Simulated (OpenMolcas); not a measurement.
**Dy³⁺ among point charges: CASSCF levels and susceptibility**

Aim: the splitting of the states of Dy³⁺ in the field of 8 point charges, its lowest levels with spin-orbit coupling and its magnetic susceptibility.

Method: state-averaged CASSCF, spin-orbit coupling by RASSI with atomic mean-field integrals. Code: OpenMolcas 26.06.

### Step 1. The system

```
Species                           : Dy³⁺ (dysprosium, Z = 66, 63 electrons)
Basis                             : ANO-RCC-VDZP [7s6p4d2f1g], 68 functions
Scalar Hamiltonian                : DKH2, point nucleus
Inactive shells                   : 1s 2s 2p 3s 3p 3d 4s 4p 4d 5s 5p
Active space                      : 9 electrons in 7 orbitals (4f)
Some configurations of this space : 4f⁹
Orbitals                          : optimised for the highest spin of each parity, averaged over all roots
```

The outer shells:

4f9
```
4f [↑↓][↑↓][↑ ][↑ ][↑ ][↑ ][↑ ]
```

The ion sits among 8 point charges of -1.5 e arranged as a cube (Oh), 2.56 Å from the ion.

The work runs as a chain of OpenMolcas steps in one folder; each step below is one input file. Labels, J, g values, rates, χT and fits are worked out afterwards by a script from the matrices that RASSI stores. The input lists half of the charges; inversion (Group=XYZ) makes the rest.

### Step 2. Basis and integrals

a.inp reads:

```
&GATEWAY
Coord
1

Dy 0.0 0.0 0.0
Basis=ANO-RCC-VDZP
Group=XYZ
NoMove
AngMom=0.0 0.0 0.0
AMFI
XField
4 Angstrom 0
1.478017 1.478017 1.478017 -1.500000
1.478017 1.478017 -1.478017 -1.500000
1.478017 -1.478017 1.478017 -1.500000
1.478017 -1.478017 -1.478017 -1.500000
&SEWARD
```

On the command line:

```
OMP_NUM_THREADS=1 MOLCAS_MEM=2252 MOLCAS_PROJECT=a pymolcas a.inp > a.log
```

Standard output:

```text
Basis set label: DY.ANO-RCC...7S6P4D2F1G.

      Electronic valence basis set:
      ------------------
      Associated Effective Charge  66.000000 au
      Associated Actual Charge     66.000000 au
      Nuclear Model: Point charge

      Shell  nPrim  nBasis  Cartesian Spherical Contaminant
         s      25       7        X
         p      22       6        X
         d      15       4                 X
         f      11       2                 X
         g       4       1                 X
                  Relativistic Douglas-Kroll-Hess integrals:
                    - DKH order of Hamiltonian: 2
                    - DKH order of Properties : 0
                  Atomic mean-field integrals
```

### Step 3. Reference wave functions, sextets of odd parity, 21 roots

a.inp reads:

```
&RASSCF
FileOrb=start.orb
Symmetry=2
Spin=6
nActEl=9 0 0
Inactive=15 12
Ras2=0 7
CIRoot=21 21 1
SDav=21
CIMx=300
Iter=120 100
PrWF=0.3
OrbListing=Nothing
MaxOrb=0
>>> COPY $Project.JobIph JOB001
```

start.orb holds the contracted functions of the basis, ordered by shell, or the orbitals of the step before.

Standard output, cut to the lines that bear on the results:

```text
[...]
      Number of active orbitals                  7
[...]
      Spin quantum number                      2.5
[...]
      Active orbitals                            0   7
[...]
      Number of CSFs                            21
      Number of root(s) required                21
[...]
      Convergence after 35 iterations
[...]
      Natural orbitals and occupation numbers for root  1
      sym 2:   1.000000   1.024117   1.024117   1.615081   1.360801   1.360801   1.615081
      Natural orbitals and occupation numbers for root  2
      sym 2:   1.615019   1.024103   1.615019   1.000000   1.024103   1.360877   1.360877
      Natural orbitals and occupation numbers for root  3
      sym 2:   1.615153   1.024149   1.360698   1.615153   1.024149   1.360698   1.000000
::    RASSCF root number  1 Total energy: -12152.51467298
::    RASSCF root number  2 Total energy: -12152.51467298
::    RASSCF root number  3 Total energy: -12152.51467298
[...]
::    RASSCF root number 18 Total energy: -12152.47988680
::    RASSCF root number 19 Total energy: -12152.35551863
::    RASSCF root number 20 Total energy: -12152.35551863
::    RASSCF root number 21 Total energy: -12152.35551863
```

### Step 4. CASSCF: quartets of odd parity, 162 roots

a.inp reads:

```
&RASSCF
FileOrb=start.orb
Symmetry=2
Spin=4
nActEl=9 0 0
Inactive=15 12
Ras2=0 7
CIRoot=162 162 1
SDav=224
CIMx=300
Iter=120 100
PrWF=0.3
OrbListing=Nothing
MaxOrb=0
CIOnly
>>> COPY $Project.JobIph JOB002
```

Standard output, cut to the lines that bear on the results:

```text
[...]
      Number of active orbitals                  7
[...]
      Spin quantum number                      1.5
[...]
      Active orbitals                            0   7
[...]
      Number of CSFs                           224
      Number of root(s) required               162
[...]
      Natural orbitals and occupation numbers for root  1
      sym 2:   1.394634   0.991621   1.274826   1.394634   1.274826   1.274826   1.394634
      Natural orbitals and occupation numbers for root  2
      sym 2:   1.418204   1.022869   1.159714   1.399168   1.328188   1.290581   1.381276
      Natural orbitals and occupation numbers for root  3
      sym 2:   1.395756   0.998013   1.322417   1.446877   1.231824   1.196633   1.408478
::    RASSCF root number  1 Total energy: -12152.40162705
::    RASSCF root number  2 Total energy: -12152.40153006
::    RASSCF root number  3 Total energy: -12152.40153006
[...]
::    RASSCF root number 27 Total energy: -12152.39947900
::    RASSCF root number 28 Total energy: -12152.39947900
::    RASSCF root number 29 Total energy: -12152.39925660
::    RASSCF root number 30 Total energy: -12152.39925660
```

CIOnly: the orbitals of an earlier block are kept, and only the CI is solved.

### Step 5. Reference wave functions, doublets of odd parity, 162 roots

a.inp reads:

```
&RASSCF
FileOrb=start.orb
Symmetry=2
Spin=2
nActEl=9 0 0
Inactive=15 12
Ras2=0 7
CIRoot=162 162 1
SDav=490
CIMx=300
Iter=120 100
PrWF=0.3
OrbListing=Nothing
MaxOrb=0
CIOnly
>>> COPY $Project.JobIph JOB003
```

Standard output, cut to the lines that bear on the results:

```text
[...]
      Number of active orbitals                  7
[...]
      Spin quantum number                      0.5
[...]
      Active orbitals                            0   7
[...]
      Number of CSFs                           490
      Number of root(s) required               162
[...]
      Natural orbitals and occupation numbers for root  1
      sym 2:   1.304643   1.019643   1.191334   1.379999   1.338238   1.246560   1.519583
      Natural orbitals and occupation numbers for root  2
      sym 2:   1.206671   1.020646   1.232540   1.522005   1.260064   1.385905   1.372168
      Natural orbitals and occupation numbers for root  3
      sym 2:   1.509610   1.021336   1.395131   1.206012   1.282627   1.351010   1.234274
::    RASSCF root number  1 Total energy: -12152.34492268
::    RASSCF root number  2 Total energy: -12152.34492268
::    RASSCF root number  3 Total energy: -12152.34492268
[...]
::    RASSCF root number 27 Total energy: -12152.33649427
::    RASSCF root number 28 Total energy: -12152.33649427
::    RASSCF root number 29 Total energy: -12152.33649427
::    RASSCF root number 30 Total energy: -12152.33640803
```

CIOnly: the orbitals of an earlier block are kept, and only the CI is solved.

### Step 6. State interaction with spin-orbit coupling

a.inp reads:

```
&RASSI
NrOfJobIphs=3 21 108 41
1 2 3 4 5 6 7 8 9 10 11 12 13 14 15 16 17 18 19 20 21
1 2 3 4 5 6 7 8 9 10 11 12 13 14 15 16 17 18 19 20 21 22 23 24 25 26 27
28 29 30 31 32 33 34 35 36 37 38 39 40 41 42 43 44 45 46 47 48 49 50 51
52 53 54 55 56 57 58 59 60 61 62 63 64 65 66 67 68 69 70 71 72 73 74 75
76 77 78 79 80 81 82 83 84 85 86 87 88 89 90 91 92 93 94 95 96 97 98 99
100 101 102 103 104 105 106 107 108
1 2 3 4 5 6 7 8 9 10 11 12 13 14 15 16 17 18 19 20 21 22 23 24 25 26 27
28 29 30 31 32 33 34 35 36 37 38 39 40 41
IphNames
JOB001
JOB002
JOB003
EJob
SpinOrbit
DIPRint=1.0
SOCoupling=1000.0
Subsets=2
Property=9
'ANGMOM' 1 'ANGMOM' 2 'ANGMOM' 3 'MLTPL  1' 1 'MLTPL  1' 2 'MLTPL  1' 3
'AMFI' 1 'AMFI' 2 'AMFI' 3
SOProperty=3
'ANGMOM' 1 'ANGMOM' 2 'ANGMOM' 3
```

On the command line:

```
OMP_NUM_THREADS=1 MOLCAS_MEM=2252 MOLCAS_PROJECT=a pymolcas a.inp > a.log
```

Standard output, cut to the lines that bear on the results:

```text
SPIN-FREE ENERGIES:
  (Shifted by EMIN (a.u.) =     -12152.5146729830)
 SF State       Relative EMIN(au)   Rel lowest level(eV)    D:o, cm**(-1)      L_eff
     1             0.0000000000        0.0000000000              0.0000         5.0
     2             0.0000000000        0.0000000000              0.0000         5.0
     3             0.0000000000        0.0000000000              0.0000         5.0
     4             0.0000753306        0.0020498494             16.5332         5.0
     5             0.0000753306        0.0020498494             16.5332         5.0
     6             0.0009730939        0.0264792338            213.5694         5.0
     7             0.0009730939        0.0264792338            213.5694         5.0
     8             0.0009730939        0.0264792338            213.5694         5.0
     9             0.0010073839        0.0274123118            221.0952         5.0
    10             0.0010073839        0.0274123118            221.0952         5.0
[...]
Eigenvalues of complex Hamiltonian:
   -----------------------------------
  (Shifted by EMIN (a.u.) =     -12152.5146729830)
 SO State       Relative EMIN(au)   Rel lowest level(eV)    D:o, cm**(-1)     J-value
     1            -0.0291027155        0.0000000001              0.0000         6.3
     2            -0.0291027155        0.0000000000              0.0000         5.7
     3            -0.0291027155        0.0000000001              0.0000         6.3
     4            -0.0291027155        0.0000000000              0.0000         5.7
     5            -0.0289310155        0.0046721969             37.6838         5.9
     6            -0.0289310155        0.0046721969             37.6838         6.0
     7            -0.0289310155        0.0046721968             37.6838         6.2
     8            -0.0289310155        0.0046721968             37.6838         6.0
     9            -0.0288722050        0.0062725105             50.5912         6.0
    10            -0.0288722050        0.0062725105             50.5912         6.0
    11            -0.0283038549        0.0217381058            175.3296         6.0
[...]
```

These steps took 84 s in all on 1 thread of Arm Neoverse V1, shared host.

Spin-free states, with their symmetry labels:

| state | degeneracy | E (cm-1) | free-ion L (%) |
| --- | --- | --- | --- |
| 6T1 | 3 | 0 | H (100) |
| 6E | 2 | 17 | H (100) |
| 6T1 | 3 | 214 | H (100) |
| 6T2 | 3 | 221 | H (100) |
| 6A2 | 1 | 7450 | F (100) |
| 6T2 | 3 | 7578 | F (100) |
| 6T1 | 3 | 7635 | F (100) |
| 4A1 | 1 | 24811 | I (99) |
| 4T1 | 3 | 24832 | I (98) |
| 4T2 | 3 | 24852 | I (95) |
| 4A2 | 1 | 24886 | I (68) |
| 4T2 | 3 | 24970 | I (92) |
| 4E | 2 | 24995 | I (100) |
| 4A2 | 1 | 25137 | F (71) |
| 4T2 | 3 | 25179 | F (72) |
| 4A2 | 1 | 25200 | M (96) |
| 4T2 | 3 | 25216 | M (82) |
| 4T1 | 3 | 25217 | M (89) |
| 4A1 | 1 | 25248 | M (99) |
| 4T1 | 3 | 25282 | F (86) |
| 4T1 | 3 | 25331 | M (96) |
| 4E | 2 | 25342 | M (100) |
| 4T2 | 3 | 25432 | M (100) |
| 4T1 | 3 | 25444 | M (100) |

With spin-orbit coupling:

```
E (cm-1)  Degeneracy  Label  2S+1     J  abs mJ (%)               g
     0.0           4     Γ8     6  7.50   11/2 (44)                
    37.7           4     Γ8     6  7.50    7/2 (33)                
    50.6           2     Γ7     6  7.50   13/2 (40)  7.53 7.53 7.53
   175.3           2     Γ6     6  7.50    1/2 (52)  6.63 6.63 6.63
   176.3           4     Γ8     6  7.50   15/2 (33)                
    3601           2     Γ6     6  6.50    9/2 (69)  6.42 6.42 6.42
    3611           4     Γ8     6  6.50    7/2 (37)                
    3624           2     Γ7     6  6.50    5/2 (59)  0.56 0.56 0.56
    3664           2     Γ7     6  6.50    3/2 (58)  1.37 1.37 1.37
    3677           4     Γ8     6  6.50    1/2 (43)                
    6184           2     Γ7     6  5.50    3/2 (46)  4.38 4.38 4.38
    6195           4     Γ8     6  5.50    1/2 (34)                
    6203           2     Γ6     6  5.50    7/2 (73)  4.44 4.44 4.44
    6208           4     Γ8     6  5.50    9/2 (38)                
    8150           4     Γ8     6  4.50    9/2 (31)                
    8170           2     Γ6     6  4.50    1/2 (58)  3.83 3.83 3.83
    8188           4     Γ8     6  4.50    7/2 (48)                
    9707           4     Γ8     6  3.52    3/2 (37)                
    9733           2     Γ6     6  3.51    1/2 (58)  1.84 1.84 1.84
    9746           2     Γ7     6  3.51    5/2 (74)  2.71 2.71 2.71
    9935           2     Γ6     6  5.50    7/2 (73)  5.30 5.30 5.30
    9950           4     Γ8     6  5.50    9/2 (40)                
   10001           2     Γ7     6  5.49    3/2 (46)  5.25 5.25 5.25
   10022           4     Γ8     6  5.49    1/2 (43)
```

The table of states holds 24 of 69 computed; the rest, higher up, is left out. Principal g values are given for doublets only; a zero marks a field direction without first-order Zeeman splitting.

Powder χT (cm³ K/mol): 10.02 at 2 K, 10.49 at 5 K, 11.25 at 10 K, 12.38 at 20 K, 13.42 at 50 K, 13.79 at 100 K, 13.91 at 150 K, 13.97 at 200 K, 14.00 at 250 K, 14.02 at 300 K.

Stevens parameters of the J = 15/2 multiplet, 176 cm⁻¹ wide (cm⁻¹): B40 = 5.461e-03, B44 = 2.730e-02, B60 = 5.125e-06, B64 = -1.076e-04.

Orbitals of the lowest block (energies include the constant potential of the surroundings):

| shell | space | energy (hartree) | mean occupation | ⟨r²⟩ (bohr²) |
| --- | --- | --- | --- | --- |
| 1s | inactive | -1982.4859 | 2.000 | 0.000576 |
| 2s | inactive | -333.7962 | 2.000 | 0.00943 |
| 2p | inactive | -296.6077 | 6.000 | 0.00764 |
| 3s | inactive | -75.2787 | 2.000 | 0.0624 |
| 3p | inactive | -63.5575 | 6.000 | 0.0626 |
| 3d | inactive | -48.1038 | 10.000 | 0.0527 |
| 4s | inactive | -14.8062 | 2.000 | 0.317 |
| 4p | inactive | -10.8308 | 6.000 | 0.357 |
| 4d | inactive | -5.2179 | 10.000 | 0.432 |
| 4f | RAS2 |  | 9.000 | 0.790 |
| 5s | inactive | -0.8155 | 2.000 | 1.91 |
| 5p | inactive | 0.2624 | 6.000 | 2.53 |

### Step 7. Summary of results

| quantity | value |
| --- | --- |
| method | CASSCF |
| spin-free ground state | 6T1, 3-fold in its orbital part |
| first state of the same spin within the active space | 6E at 16.5 cm⁻¹ |
| lowest level | 4-fold Γ8 |
| next level | 37.7 cm⁻¹ |
| χT at 300 K | 14.02 cm³ K/mol |
| effective moment at 300 K | 10.59 μB |

The spin-free ground state (6T1) comes to 100 % from free-ion H terms and keeps the highest spin of the shell. The quartets, doublets rest on orbitals optimised for another spin in at least one step, which raises them against the optimised states. Not all states of the active space went into the spin-orbit step. High states of lower spin are left out of the spin-orbit mixing, and CASSCF puts spin-flip levels too high. Point charges carry no covalency, so the field is a model and not that of real ligands.
